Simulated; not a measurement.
# Hf2Br3: one candidate structure, part 3 of 3

Aim: relax Hf2Br3 from this start, corundum type (R-3c, No. 167), and see where it ends.

DFT PBE, scalar-relativistic, plane waves, PAW. The steps go on from the part before.

**5. Changed: xc_grid 2, occupations.method cold, occupations.width 0.005, scf.algorithm density_mixing**

The input, input.yaml:

```yaml
crystal:
  lattice:
    - [2.974677893, 1.7174310823, 7.6402881491]
    - [-2.974677893, 1.7174310823, 7.6402881491]
    - [0.0, -3.4348621645, 7.6402881491]
  atoms:
    - { symbol: Hf, position: [0.3311977622, 0.3311977622, 0.3311977622] }
    - { symbol: Hf, position: [0.1688022378, 0.1688022378, 0.1688022378] }
    - { symbol: Hf, position: [0.6688022378, 0.6688022378, 0.6688022378] }
    - { symbol: Hf, position: [0.8311977622, 0.8311977622, 0.8311977622] }
    - { symbol: Br, position: [0.5900781574, 0.9099218426, 0.25] }
    - { symbol: Br, position: [0.25, 0.5900781574, 0.9099218426] }
    - { symbol: Br, position: [0.9099218426, 0.25, 0.5900781574] }
    - { symbol: Br, position: [0.4099218426, 0.0900781574, 0.75] }
    - { symbol: Br, position: [0.75, 0.4099218426, 0.0900781574] }
    - { symbol: Br, position: [0.0900781574, 0.75, 0.4099218426] }
basis:
  ecutwfc: 420
  xc_grid: 2
kpoints:
  mp_grid: { grid: [6, 6, 6] }
hamiltonian:
  xc: pbe
scf:
  occupations: { method: cold, width: 0.005 }
  algorithm: density_mixing
output:
  forces: true
  eigenvalues: true
  stress: true
```

The run is started by

```bash
dft run input.yaml --threads 1 --pin off --max-ram 2560MiB --backend cpu --events-out ev --progress --plain --runs-dir out
```

The program printed, shortened:

```text
Warning: RAYON_NUM_THREADS=1 ignored (pool sized by the plan → 1); use --threads N
[...]
Pseudopotentials: kind: paw
Pseudopotential: Hf, paw, valence charge 26, recommended cutoff 420 eV (normal), Hf.paw
Pseudopotential: Br, paw, valence charge 7, recommended cutoff 420 eV (normal), Br.paw
Functional definition: PBE
[...]
Crystal: 10 atoms, lattice volume = 234.196 Å³
[...]
  atom   5  Br    -0.00329340    -0.00000000    -0.00000000
  atom   6  Br     0.00164670    -0.00285216     0.00000000
  atom   7  Br     0.00164670     0.00285216    -0.00000000
  atom   8  Br     0.00329340    -0.00000000     0.00000000
[...]
--- Stress (GPa, compression-positive) ---
       -0.048786      -0.000000       0.000000
       -0.000000      -0.048786       0.000000
        0.000000       0.000000       0.040094
  P = ⅓ Tr σ = -0.0192 GPa (-0.192 kbar)
--- Band table (eV; the first three rows and the last of 32) ---
[...]
```

Wall time 58 s (1 thread of Arm Neoverse V1, shared host); peak memory 0.82 GiB.

| run | ending | energy change | pressure (GPa) | gap (eV) | force (eV/Å) | cycles | time |
| --- | --- | --- | --- | --- | --- | --- | --- |
| step 4 | converged | 0 | 0.0 | 0.00 | 0.00 | - | 5.2 min |
| variant | converged | +0.2 meV/atom (σ→0) | 0.0 | 0.00 | 0.01 | 8 | 58 s |

Changing the smearing and solver leaves the energy as it was (+0.2 meV/atom).

**6. Results**

What follows sums up all 3 parts. Changes of volume or cell count from the first structure of part 1.

Formation energies count from the elements, computed with the same settings in runs not shown here.

| quantity | value |
| --- | --- |
| cell (conventional) | a = 5.949 Å, b = 5.949 Å, c = 22.921 Å, α = 90.00°, β = 90.00°, γ = 120.00° |
| space group | R-3c (No. 167) |
| volume | 23.42 Å³/atom |
| gap on the mesh | none (metal) |
| formation energy from the elements | -0.442 eV/atom |

In words: The space group stayed R-3c, and from the first guess the volume went from 26.08 to 23.42 Å³/atom. With -0.44 eV/atom it lies under the elements, which doesn't yet make it stable against other compounds of them. Spin-orbit coupling is left out for Hf.
